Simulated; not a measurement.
**TiHg: from a guess to a relaxed structure**

Aim: relax a trial structure of TiHg and see where it ends.

Method: DFT PBE, scalar-relativistic, plane waves, PAW.

**1. The system as given**

It takes space group Fm-3m (No. 225, cubic). The conventional cell has a = 4.629 Å, b = 4.629 Å, c = 4.629 Å, α = 90.00°, β = 90.00°, γ = 90.00°. Around Ti (site symmetry m-3m) lie 6 Hg at 2.31 Å. Around Hg (site symmetry m-3m) lie 6 Ti at 2.31 Å.

As a file:

```
Ti Hg
1.0
     0.00000    2.31446    2.31446
     2.31446    0.00000    2.31446
     2.31446    2.31446    0.00000
Ti Hg
1 1
Direct
  0.50000 0.50000 0.50000
  0.00000 0.00000 0.00000
```

The cell is invented: random cell by space group and Wyckoff sites (Fm-3m, No. 225). Lengths come from tabulated atomic sizes and are only a guess.

**2. Probe: one point on a coarse mesh**

File input.yaml:

```yaml
crystal:
  lattice:
    - [0.0, 2.31445911, 2.31445911]
    - [2.31445911, 0.0, 2.31445911]
    - [2.31445911, 2.31445911, 0.0]
  atoms:
    - { symbol: Ti, position: [0.5, 0.5, 0.5] }
    - { symbol: Hg, position: [0.0, 0.0, 0.0] }
basis:
  ecutwfc: 420
kpoints:
  mp_grid: { grid: [6, 6, 6] }
hamiltonian:
  xc: pbe
scf:
  occupations: { method: gaussian, width: 0.1 }
  lower_state_search: "off"
output:
  forces: true
  stress: true
  eigenvalues: true
```

Launch:

```console
$ dft run input.yaml --threads 1 --pin off --max-ram 2048MiB --backend cpu --events-out ev --progress --plain --runs-dir out
```

The program printed (excerpt; [...] marks lines left out):

```text
Warning: RAYON_NUM_THREADS=1 ignored (pool sized by the plan → 1); use --threads N
[...]
Pseudopotentials: kind: paw
Pseudopotential: Ti, paw, valence charge 12, recommended cutoff 420 eV (normal), Ti.paw
Pseudopotential: Hg, paw, valence charge 20, recommended cutoff 420 eV (normal), Hg.paw
Functional definition: PBE
[...]
Crystal: 2 atoms, lattice volume = 24.796 Å³
Basis set: ecut = 420 eV, 531 PW (Γ), exchange–correlation on 48×48×48 points (8 copies of the dense FFT grid, shifted against one another)
Bands: 20, of which v1, the nominal top of the filled ones, is band 16 counted from 1 (15 counted from 0)
Symmetry: 48 space group operations
Space group: Fm-3m (ITA 225), of the structure as read, at distance tolerance 2.9e-5 Å
k-points: 16 of 216
[...]
SCF iter   1: F=—  HF=-16306.715633 eV  |F-HF|=—  |Δ(HF+E_count)|=         —  Δρ=2.13e-2  dr2=9.04e-2  ethr=1.77e-3  ⟨swp⟩=4.4  Hψ=1236  notcnv=0
[...]
SCF iter   6: F=-16306.692052 eV  HF=-16306.692052 eV  |F-HF|=6.91e-10  |Δ(HF+E_count)|=   4.49e-8  Δρ=2.64e-6  dr2=1.23e-9  ethr=3.13e-10  ⟨swp⟩=5.8  Hψ=1303  notcnv=0
[...]
SCF converged after 6 iterations
Free energy (F): -16306.692052 eV
[...]
E sigma→0 (E₀):  -16306.689351 eV
Entropy (-TS):   -0.005401 eV (-2.701 meV/atom)
Fermi energy:    26.419952 eV
[...]
--- Forces (eV/Å), atoms counted from 1 ---
  atom   1  Ti     0.00000000    -0.00000000    -0.00000000
  atom   2  Hg    -0.00000000     0.00000000    -0.00000000
[...]
--- Stress (GPa, compression-positive) ---
      163.272913      -0.000000      -0.000000
       -0.000000     163.272913       0.000000
       -0.000000       0.000000     163.272913
  P = ⅓ Tr σ = 163.2729 GPa (1632.729 kbar)
--- Band table (eV; the first three rows and the last of 16) ---
  k-point 0: bands = ["-91.0408", "-39.5363", "-39.5363", "-39.5363", "-30.2497", "-6.6102", "-6.6102", "-6.6102", "14.7161", "15.3811", "15.3811", "15.7045", "15.7045", "15.7045", "28.2693", "28.2693", "28.2693", "30.4186", "30.4186", "33.9242"]
[...]
```

Run time: 1.4 s. Hardware: 1 thread of Arm Neoverse V1, shared host; peak memory 0.28 GiB.

Read-out: pressure 163.3 GPa, largest force 0.00 eV/Å, gap on this mesh none (metal). A cheap, loose relaxation comes first.

**3. Rough relaxation on the coarse mesh**

input.yaml, as its differences from that of step 2:

```diff
@@ -21 +21,6 @@
   eigenvalues: true
+relax:
+  adjacent_minimum: "off"
+  f_tol: 0.04
+  max_steps: 70
+  cell: { stress_tol: 0.4 }
```

Launch:

```console
$ dft run input.yaml --threads 1 --pin off --max-ram 2048MiB --backend cpu --events-out ev --progress --plain --runs-dir out
```

The program printed:

```text
Warning: RAYON_NUM_THREADS=1 ignored (pool sized by the plan → 1); use --threads N
Engine: dft, aarch64-unknown-linux-gnu
Pseudopotentials: kind: paw
Pseudopotential: Ti, paw, valence charge 12, recommended cutoff 420 eV (normal), Ti.paw
Pseudopotential: Hg, paw, valence charge 20, recommended cutoff 420 eV (normal), Hg.paw
Functional definition: PBE
  parameter kappa = 0.804
  parameter beta = 0.06672455060314922
  exchange = pbe_x(kappa = kappa, mu = beta*pi^2/3)
  correlation = pbe_c(beta = beta)
Crystal: 2 atoms, lattice volume = 24.796 Å³
Basis set: ecut = 420 eV, 531 PW (Γ), exchange–correlation on 48×48×48 points (8 copies of the dense FFT grid, shifted against one another)
Bands: 20, of which v1, the nominal top of the filled ones, is band 16 counted from 1 (15 counted from 0)
Symmetry: 48 space group operations
Space group: Fm-3m (ITA 225), of the structure as read, at distance tolerance 2.9e-5 Å
k-points: 16 of 216
Non-local potential: Ti, projectors of the file, l = 0: 3, l = 1: 2, l = 2: 3, l = 3: 1
Non-local potential: Hg, projectors of the file, l = 0: 3, l = 1: 2, l = 2: 2, l = 3: 1
PAW form: soft (Blöchl's): semilocal exchange-correlation on the pseudo side does not see the compensation charge
PAW one-centre angular grid: Ti, 590 points (default); XC on 64 Gauss nodes
PAW one-centre angular grid: Hg, 590 points (default); XC on 64 Gauss nodes
Initial density: superposition of atomic densities (neutral atoms: chi_scale 0, normalization atom), corrected by the library's trained network
Initial wavefunctions: pseudopotential atomic-orbital guess
Functional: x = pbe(κ = 0.804, μ = 0.2195149727645171), c = pbe(β = 0.06672455060314922)
SCF iter   1: F=—  HF=-16306.715633 eV  |F-HF|=—  |Δ(HF+E_count)|=         —  Δρ=2.13e-2  dr2=9.04e-2  ethr=1.77e-3  ⟨swp⟩=4.4  Hψ=1236  notcnv=0
preconditioner: auto → none  [insulator: Δε(μ)=0.118 eV  Ē_g=17.011 eV  σ=0.100 eV  W_gap=0.59  n_scr=14 (ndim 8)  ℏωp=35.0 eV  f_vac=0.000  D(μ)=1.41/eV (n_scr^D=14)  ε∞_Penn≈5.2]
SCF iter   2: F=—  HF=-16306.693708 eV  |F-HF|=—  |Δ(HF+E_count)|=   2.19e-2  Δρ=8.30e-3  dr2=9.76e-3  ethr=2.82e-4  ⟨swp⟩=2.0  Hψ=510  notcnv=0  defer=4
SCF iter   3: F=—  HF=-16306.692090 eV  |F-HF|=—  |Δ(HF+E_count)|=   1.62e-3  Δρ=1.65e-3  dr2=3.50e-4  ethr=3.05e-5  ⟨swp⟩=1.8  Hψ=344  notcnv=0  defer=4
SCF iter   4: F=—  HF=-16306.692031 eV  |F-HF|=—  |Δ(HF+E_count)|=   5.93e-5  Δρ=3.24e-4  dr2=1.06e-5  ethr=1.09e-6  ⟨swp⟩=2.0  Hψ=428  notcnv=0  defer=4
SCF iter   5: F=—  HF=-16306.692052 eV  |F-HF|=—  |Δ(HF+E_count)|=   2.08e-5  Δρ=5.27e-5  dr2=2.20e-7  ethr=3.31e-8  ⟨swp⟩=2.4  Hψ=501  notcnv=0  defer=4
SCF iter   6: F=-16306.692052 eV  HF=-16306.692052 eV  |F-HF|=6.91e-10  |Δ(HF+E_count)|=   4.49e-8  Δρ=2.64e-6  dr2=1.23e-9  ethr=3.13e-10  ⟨swp⟩=5.8  Hψ=1303  notcnv=0
SCF 1 converged in 6 iterations: F = -16306.692052 eV  dr2 = 1.23e-9
relax step   1: F+E_penalty+E_count = -16306.69205187 eV  Δ(F+E_penalty+E_count) = +0.000e0 eV  max|allowed force component| = 1.775e-29 eV/Å  Δτ_max = 0.0000 Å  P = +163.273 GPa  Ω = 24.796 Å³  (6 SCF iters, dr2 threshold 1.00e-7 eV, accepted)
Crystal: 2 atoms, lattice volume = 28.602 Å³
Basis set: ecut = 420 eV, 537 PW (Γ), exchange–correlation on 48×48×48 points (8 copies of the dense FFT grid, shifted against one another)
Initial density: handed on by an earlier stage of this run
Initial wavefunctions: those handed on with the density
iter 1 solved again at ethr=1.23e-3 eV; its pass at ethr=3.10e-3 eV (dr2=3.95e-1 eV) is discarded
SCF iter   1: F=—  HF=-16309.681469 eV  |F-HF|=—  |Δ(HF+E_count)|=         —  Δρ=3.05e-2  dr2=3.96e-1  ethr=1.23e-3  ⟨swp⟩=1.0  Hψ=1717  notcnv=0
preconditioner: auto → none  [insulator: Δε(μ)=0.119 eV  Ē_g=9.596 eV  σ=0.100 eV  W_gap=0.60  n_scr=14 (ndim 8)  ℏωp=27.8 eV  f_vac=0.000  D(μ)=1.88/eV (n_scr^D=14)  ε∞_Penn≈9.4]
SCF iter   2: F=—  HF=-16309.587044 eV  |F-HF|=—  |Δ(HF+E_count)|=   9.44e-2  Δρ=8.19e-3  dr2=1.83e-2  ethr=1.23e-3  ⟨swp⟩=2.4  Hψ=487  notcnv=0
SCF iter   3: F=—  HF=-16309.583227 eV  |F-HF|=—  |Δ(HF+E_count)|=   3.82e-3  Δρ=1.81e-3  dr2=6.28e-4  ethr=5.70e-5  ⟨swp⟩=2.0  Hψ=506  notcnv=0
SCF iter   4: F=—  HF=-16309.583205 eV  |F-HF|=—  |Δ(HF+E_count)|=   2.20e-5  Δρ=4.99e-4  dr2=3.46e-5  ethr=1.96e-6  ⟨swp⟩=2.0  Hψ=434  notcnv=0
SCF iter   5: F=—  HF=-16309.583229 eV  |F-HF|=—  |Δ(HF+E_count)|=   2.41e-5  Δρ=5.38e-5  dr2=3.84e-7  ethr=1.08e-7  ⟨swp⟩=2.0  Hψ=516  notcnv=0
SCF iter   6: F=-16309.583229 eV  HF=-16309.583229 eV  |F-HF|=2.38e-8  |Δ(HF+E_count)|=   5.46e-7  Δρ=9.45e-6  dr2=2.50e-8  ethr=6.25e-10  ⟨swp⟩=5.8  Hψ=1416  notcnv=0
SCF 2 converged in 6 iterations: F = -16309.583229 eV  dr2 = 2.50e-8
relax step   2: F+E_penalty+E_count = -16309.58322914 eV  Δ(F+E_penalty+E_count) = -2.891e0 eV  max|allowed force component| = 1.104e-29 eV/Å  Δτ_max = 0.0000 Å  P = +87.852 GPa  Ω = 28.602 Å³  energy of the carried Pulay correction = -2.648e-3 eV  (6 SCF iters, dr2 threshold 2.00e-7 eV, accepted)
Crystal: 2 atoms, lattice volume = 32.779 Å³
Basis set: ecut = 420 eV, 645 PW (Γ), exchange–correlation on 48×48×48 points (8 copies of the dense FFT grid, shifted against one another)
iter 1 solved again at ethr=1.06e-3 eV; its pass at ethr=3.10e-3 eV (dr2=3.38e-1 eV) is discarded
SCF iter   1: F=—  HF=-16311.295980 eV  |F-HF|=—  |Δ(HF+E_count)|=         —  Δρ=2.54e-2  dr2=3.39e-1  ethr=1.06e-3  ⟨swp⟩=1.0  Hψ=1715  notcnv=0
preconditioner: auto → Kerker (q_TF=auto, 2.717 Å⁻¹)  [metal: Δε(μ)=0.059 eV  Ē_g=8.739 eV  σ=0.100 eV  W_gap=0.30  n_scr=14 (ndim 8)  ℏωp=25.9 eV  f_vac=0.000  D(μ)=3.10/eV (n_scr^D=50)]
SCF iter   2: F=—  HF=-16311.222622 eV  |F-HF|=—  |Δ(HF+E_count)|=   7.34e-2  Δρ=7.80e-3  dr2=2.45e-2  ethr=1.06e-3  ⟨swp⟩=2.4  Hψ=459  notcnv=0
SCF iter   3: F=—  HF=-16311.216663 eV  |F-HF|=—  |Δ(HF+E_count)|=   5.96e-3  Δρ=4.21e-3  dr2=4.57e-3  ethr=7.65e-5  ⟨swp⟩=1.2  Hψ=446  notcnv=0
SCF iter   4: F=—  HF=-16311.215635 eV  |F-HF|=—  |Δ(HF+E_count)|=   1.03e-3  Δρ=7.58e-4  dr2=1.27e-4  ethr=1.43e-5  ⟨swp⟩=2.5  Hψ=546  notcnv=0
SCF iter   5: F=—  HF=-16311.215623 eV  |F-HF|=—  |Δ(HF+E_count)|=   1.17e-5  Δρ=1.76e-4  dr2=8.20e-6  ethr=3.98e-7  ⟨swp⟩=2.2  Hψ=491  notcnv=0
SCF iter   6: F=—  HF=-16311.215625 eV  |F-HF|=—  |Δ(HF+E_count)|=   1.99e-6  Δρ=4.17e-5  dr2=4.74e-7  ethr=2.56e-8  ⟨swp⟩=2.1  Hψ=564  notcnv=0
SCF iter   7: F=-16311.215625 eV  HF=-16311.215625 eV  |F-HF|=2.42e-8  |Δ(HF+E_count)|=   7.39e-8  Δρ=1.15e-5  dr2=4.94e-8  ethr=6.25e-10  ⟨swp⟩=5.0  Hψ=1220  notcnv=0
SCF 3 converged in 7 iterations: F = -16311.215625 eV  dr2 = 4.94e-8
relax step   3: F+E_penalty+E_count = -16311.21562526 eV  Δ(F+E_penalty+E_count) = -1.632e0 eV  max|allowed force component| = 2.564e-29 eV/Å  Δτ_max = 0.0000 Å  P = +41.923 GPa  Ω = 32.779 Å³  energy of the carried Pulay correction = -5.155e-3 eV  (7 SCF iters, dr2 threshold 2.00e-7 eV, accepted)
[... 12 lines left out ...]
relax step   4: F+E_penalty+E_count = -16311.95143519 eV  Δ(F+E_penalty+E_count) = -7.358e-1 eV  max|allowed force component| = 2.025e-29 eV/Å  Δτ_max = 0.0000 Å  P = +12.134 GPa  Ω = 37.344 Å³  energy of the carried Pulay correction = -7.517e-3 eV  (7 SCF iters, dr2 threshold 2.00e-7 eV, accepted)
[... 12 lines left out ...]
relax step   5: F+E_penalty+E_count = -16312.03369008 eV  Δ(F+E_penalty+E_count) = -8.225e-2 eV  max|allowed force component| = 1.499e-28 eV/Å  Δτ_max = 0.0000 Å  P = -3.454 GPa  Ω = 40.614 Å³  energy of the carried Pulay correction = -9.013e-3 eV  (7 SCF iters, dr2 threshold 2.00e-7 eV, accepted)
[... 10 lines left out ...]
relax step   6: F+E_penalty+E_count = -16312.04242452 eV  Δ(F+E_penalty+E_count) = -8.734e-3 eV  max|allowed force component| = 2.919e-29 eV/Å  Δτ_max = 0.0000 Å  P = -0.008 GPa  Ω = 39.841 Å³  energy of the carried Pulay correction = -8.672e-3 eV  (5 SCF iters, dr2 threshold 2.00e-7 eV, accepted)
[... 12 lines left out ...]
relax step   7: F+E_penalty+E_count = -16312.22728868 eV  Δ(F+E_penalty+E_count) = -1.849e-1 eV  max|allowed force component| = 2.044e-29 eV/Å  Δτ_max = 0.0000 Å  P = +7.772 GPa  Ω = 39.841 Å³  stress off target by 7.77e0 GPa  SCF on the basis re-selected at this cell (its energy is not comparable with the rows above)  (7 SCF iters)
[... 12 lines left out ...]
relax step   8: F+E_penalty+E_count = -16312.28512976 eV  Δ(F+E_penalty+E_count) = -5.784e-2 eV  max|allowed force component| = 1.985e-29 eV/Å  Δτ_max = 0.0000 Å  P = +3.195 GPa  Ω = 41.576 Å³  energy of the carried Pulay correction = -5.801e-4 eV  (6 SCF iters, dr2 threshold 2.00e-7 eV, accepted)
[... 10 lines left out ...]
relax step   9: F+E_penalty+E_count = -16312.29878845 eV  Δ(F+E_penalty+E_count) = -1.366e-2 eV  max|allowed force component| = 7.310e-29 eV/Å  Δτ_max = 0.0000 Å  P = +0.394 GPa  Ω = 42.879 Å³  energy of the carried Pulay correction = -1.190e-3 eV  (6 SCF iters, dr2 threshold 2.00e-7 eV, accepted)
iter 1 solved again at ethr=1.47e-8 eV; its pass at ethr=3.10e-3 eV (dr2=4.72e-6 eV) is discarded
SCF iter   1: F=—  HF=-16312.299119 eV  |F-HF|=—  |Δ(HF+E_count)|=         —  Δρ=4.17e-4  dr2=2.83e-6  ethr=1.47e-8  ⟨swp⟩=3.1  Hψ=2115  notcnv=0
preconditioner: auto → Kerker (q_TF=auto, 2.598 Å⁻¹)  [metal: Δε(μ)=0.022 eV  Ē_g=6.913 eV  σ=0.100 eV  W_gap=0.12  n_scr=14 (ndim 8)  ℏωp=22.7 eV  f_vac=0.000  D(μ)=4.26/eV (n_scr^D=58)]
SCF iter   2: F=—  HF=-16312.299394 eV  |F-HF|=—  |Δ(HF+E_count)|=   2.75e-4  Δρ=2.13e-4  dr2=8.07e-7  ethr=8.84e-9  ⟨swp⟩=1.0  Hψ=320  notcnv=0
SCF iter   3: F=—  HF=-16312.299489 eV  |F-HF|=—  |Δ(HF+E_count)|=   9.52e-5  Δρ=1.81e-5  dr2=1.02e-7  ethr=2.52e-9  ⟨swp⟩=2.8  Hψ=547  notcnv=0
SCF iter   4: F=—  HF=-16312.299489 eV  |F-HF|=—  |Δ(HF+E_count)|=   1.45e-7  Δρ=3.59e-6  dr2=2.86e-9  ethr=3.18e-10  ⟨swp⟩=2.1  Hψ=443  notcnv=0
SCF iter   5: F=-16312.299489 eV  HF=-16312.299489 eV  |F-HF|=3.59e-9  |Δ(HF+E_count)|=   2.09e-9  Δρ=1.81e-6  dr2=7.54e-10  ethr=4.00e-12  ⟨swp⟩=4.1  Hψ=997  notcnv=0
SCF 10 converged in 5 iterations: F = -16312.299489 eV  dr2 = 7.54e-10
relax step  10: F+E_penalty+E_count = -16312.29948950 eV  Δ(F+E_penalty+E_count) = -7.010e-4 eV  max|allowed force component| = 3.681e-29 eV/Å  Δτ_max = 0.0000 Å  P = +0.345 GPa  Ω = 42.879 Å³  stress off target by 3.45e-1 GPa  SCF on the basis re-selected at this cell (its energy is not comparable with the rows above)  (5 SCF iters)
basis re-selected at this cell: Δ(F+E_penalty+E_count) = -7.010e-4 eV, ΔP = -0.049 GPa vs the last step (what re-selecting the basis moved, of the pressure what is left beyond the Pulay correction that the steps carried, after the strain that the cell walked since its last selection, with what the two solves' SCF thresholds leave and, on support functions, any second-order correction that the steps lacked; it is no measure of the basis error at this ecutwfc). This SCF's stress stands 3.45e-1 GPa from its target on what of the cell is left free (relax.cell.stress_tol is 4.00e-1 GPa) and its largest allowed force component is 3.68e-29 eV/Å (relax.f_tol is 4.00e-2 eV/Å): within both
SCF converged after 5 iterations
Free energy (F): -16312.299489 eV
Harris-Foulkes:  -16312.299489 eV  (|F-HF|=3.59e-9)
Internal energy: -16312.278202 eV  (E = F + TS)
E sigma→0 (E₀):  -16312.288846 eV
Entropy (-TS):   -0.021288 eV (-10.644 meV/atom)
Fermi energy:    13.595110 eV
--- Per-component energies (eV) ---
  E_band       = -582.512557
  E_kinetic    = 875.022723
  E_local      = -3553.119823  (includes V_loc(G=0)·N_el)
  E_nonlocal   = 78.351882
  E_hartree    = 1506.227803
  E_xc         = -318.379553
  E_vxc        = -384.952546  (∫ρ·V_xc dr)
  E_paw        = -10990.517682  (= ΣΔE_a)
  E_vpaw       = -610.270669  (= ΣTr[D̂ρ^β])
  E_aug_tail   = 0.001043  (compensation charges beyond the density's cutoff)
  E_ewald      = -3909.864595
  E_smearing   = -0.021288  (= −TS)
  E_closure    = -0.000000  (closes the sum)
  Σ components = -16312.299489   (vs F -16312.299489, Δ=0.00e0)
--- Forces (eV/Å), atoms counted from 1 ---
  atom   1  Ti     0.00000000     0.00000000     0.00000000
  atom   2  Hg     0.00000000    -0.00000000    -0.00000000
  max |Σ_I F_I| component: 1.03e-28 eV/Å
--- Stress (GPa, compression-positive) ---
        0.345163      -0.000000       0.000000
       -0.000000       0.345163      -0.000000
        0.000000       0.000000       0.345163
  P = ⅓ Tr σ = 0.3452 GPa (3.452 kbar)
--- Band table (eV; the first three rows and the last of 16) ---
  k-point 0: bands = ["-101.7952", "-50.2039", "-50.2039", "-50.2039", "-43.7584", "-20.0034", "-20.0034", "-20.0034", "5.4997", "5.9141", "5.9141", "6.1433", "6.1433", "6.1433", "14.5042", "14.5042", "14.5042", "15.2216", "15.2216", "20.6610"]
  k-point 1: bands = ["-101.7952", "-50.2045", "-50.2040", "-50.2040", "-43.7576", "-20.0118", "-20.0056", "-20.0056", "5.9055", "5.9849", "5.9849", "6.2117", "6.2330", "6.2330", "14.1061", "14.3637", "14.3637", "14.8117", "14.8117", "18.2985"]
  k-point 2: bands = ["-101.7952", "-50.2058", "-50.2041", "-50.2041", "-43.7559", "-20.0285", "-20.0100", "-20.0100", "6.0367", "6.1063", "6.1063", "6.4571", "6.4571", "7.4722", "12.5034", "13.5739", "13.5739", "14.6818", "14.6818", "15.9566"]
  k-point 15: bands = ["-101.7952", "-50.2055", "-50.2050", "-50.2049", "-43.7554", "-20.0259", "-20.0181", "-20.0178", "5.8743", "6.0205", "6.2124", "6.4711", "6.7129", "9.0568", "12.4266", "13.4070", "13.6088", "14.9675", "15.2596", "15.8918"]
--- Relaxed structure (8 steps of the walk, 8 accepted, 2 SCFs on fresh bases) ---
  F+E_penalty+E_count = -16312.29948950 eV   max|allowed force component| = 3.681e-29 eV/Å   (the final SCF, on the basis selected at the relaxed cell)
  cell:  # Å, volume = 42.8794 Å³
    - [-1.021462863067699e-33, 2.778046305378396, 2.778046305378396]
    - [2.7780463053783957, 1.925294284996561e-33, 2.778046305378396]
    - [2.7780463053783957, 2.778046305378396, -6.6618008570709135e-34]
  atoms:
    - { symbol: Ti, position: [0.5000000000000002, 0.5, 0.4999999999999999] }
    - { symbol: Hg, position: [8.668016718836791e-37, -3.467206686693104e-36, -6.934413373082247e-36] }
```

It took 10 s on 1 thread of Arm Neoverse V1, shared host; peak memory 0.31 GiB.

The steps of the relaxation:

```
step  energy from step 1 (eV/cell)  largest force component (eV/Å)  pressure (GPa)  volume (Å³)
   1                        0.0000                          0.0000          163.27        24.80
   2                       -2.8912                          0.0000           87.85        28.60
   3                       -4.5236                          0.0000           41.92        32.78
   4                       -5.2594                          0.0000           12.13        37.34
   5                       -5.3416                          0.0000           -3.45        40.61
   6                       -5.3504                          0.0000           -0.01        39.84
   7                       -5.5352                          0.0000            7.77        39.84
   8                       -5.5931                          0.0000            3.20        41.58
   9                       -5.6067                          0.0000            0.39        42.88
  10                       -5.6074                          0.0000            0.35        42.88
```

Step 1 is the start. Steps 7, 10 each repeat the geometry before them on a plane-wave basis chosen anew, so the energy can jump there without any move.

Lengths and angles in the start's conventional setting:

|  | before | after | change |
| --- | --- | --- | --- |
| a (Å) | 4.629 | 5.556 | +20.0 % |
| b (Å) | 4.629 | 5.556 | +20.0 % |
| c (Å) | 4.629 | 5.556 | +20.0 % |
| volume (Å³/atom) | 12.40 | 21.44 | +72.9 % |
| shortest distance (Å) | 2.314 | 2.778 | +20.0 % |
| space group (0.01 Å) | Fm-3m | Fm-3m | same |

The run keeps the 48 symmetry operations of the start, so it could not have lowered the symmetry.

**4. Spin check on a coarse mesh**

File input.yaml:

```yaml
crystal:
  lattice:
    - [0.0, 2.7780463054, 2.7780463054]
    - [2.7780463054, 0.0, 2.7780463054]
    - [2.7780463054, 2.7780463054, 0.0]
  atoms:
    - { symbol: Ti, position: [0.5, 0.5, 0.5], spin: 1.0 }
    - { symbol: Hg, position: [0.0, 0.0, 0.0] }
basis:
  ecutwfc: 420
kpoints:
  mp_grid: { grid: [6, 6, 6] }
hamiltonian:
  xc: pbe
scf:
  occupations: { method: gaussian, width: 0.1 }
  lower_state_search: "off"
output:
  forces: true
  stress: true
  eigenvalues: true
  populations: true
magnetization:
  spin_polarized: true
```

Launch:

```console
$ dft run input.yaml --threads 1 --pin off --max-ram 2048MiB --backend cpu --events-out ev --progress --plain --runs-dir out
```

The program printed (excerpt; [...] marks lines left out):

```text
[...]
SCF converged after 15 iterations
Magnetization: 0.9507 μB (16.4753 up, 15.5247 down)
Absolute magnetization: 0.9517 μB (∫|ρ↑−ρ↓|, with the PAW one-centre terms)
Spin contamination: 0.0056 ħ² per cell (⟨S²⟩ above its minimum at these occupations)
Per-site moments (μB) at R_I (Å): [(0.6711599012502442, 1.1459441009775002), (0.05509452690850763, 1.1459441009775002)]
Free energy (F): -16312.311745 eV
[...]
E sigma→0 (E₀):  -16312.304375 eV
Entropy (-TS):   -0.014741 eV (-7.370 meV/atom)
Fermi energy:    13.692484 eV
[...]
--- Forces (eV/Å), atoms counted from 1 ---
  atom   1  Ti     0.00000000    -0.00000000     0.00000000
  atom   2  Hg    -0.00000000     0.00000000    -0.00000000
[...]
--- Stress (GPa, compression-positive) ---
        1.335047       0.000000      -0.000000
       -0.000000       1.335047      -0.000000
       -0.000000       0.000000       1.335047
  P = ⅓ Tr σ = 1.3350 GPa (13.350 kbar)
--- Band table (eV; the first three rows and the last of 32) ---
  k-point 0 ↑: bands = ["-101.7703", "-50.1830", "-50.1830", "-50.1830", "-44.0179", "-20.2671", "-20.2671", "-20.2671", "5.3985", "5.8853", "5.8853", "6.1364", "6.1364", "6.1364", "14.3252", "14.3252", "14.3252", "14.8752", "14.8752", "20.5315", "20.5315"]
[...]
--- Löwdin populations: 2 sites ---
  site symbol       q [e]    m [muB]
     0     Ti     12.1024     0.8930
     1     Hg     19.2397     0.0049
  spilling = 0.020558 (of n_electrons = 32.000000)
```

Run time: 3.6 s. Hardware: 1 thread of Arm Neoverse V1, shared host; peak memory 0.3 GiB.

Site by site:

| atom | moment in the atom's sphere (μB) | Löwdin electrons |
| --- | --- | --- |
| Ti1 | 0.67 | 12.10 |
| Hg2 | 0.06 | 19.24 |

The Löwdin counts miss 0.66 of the 32 electrons, which the atomic orbitals do not span, so they are no charges.

The same cell is solved with trial moments on Ti. The largest site moment that stays is 0.67 μB and the cell's total 0.95 μB. The workflow keeps spin only above 0.25 μB on a site, so spin is kept from here on.

[end of part 1 of 2]
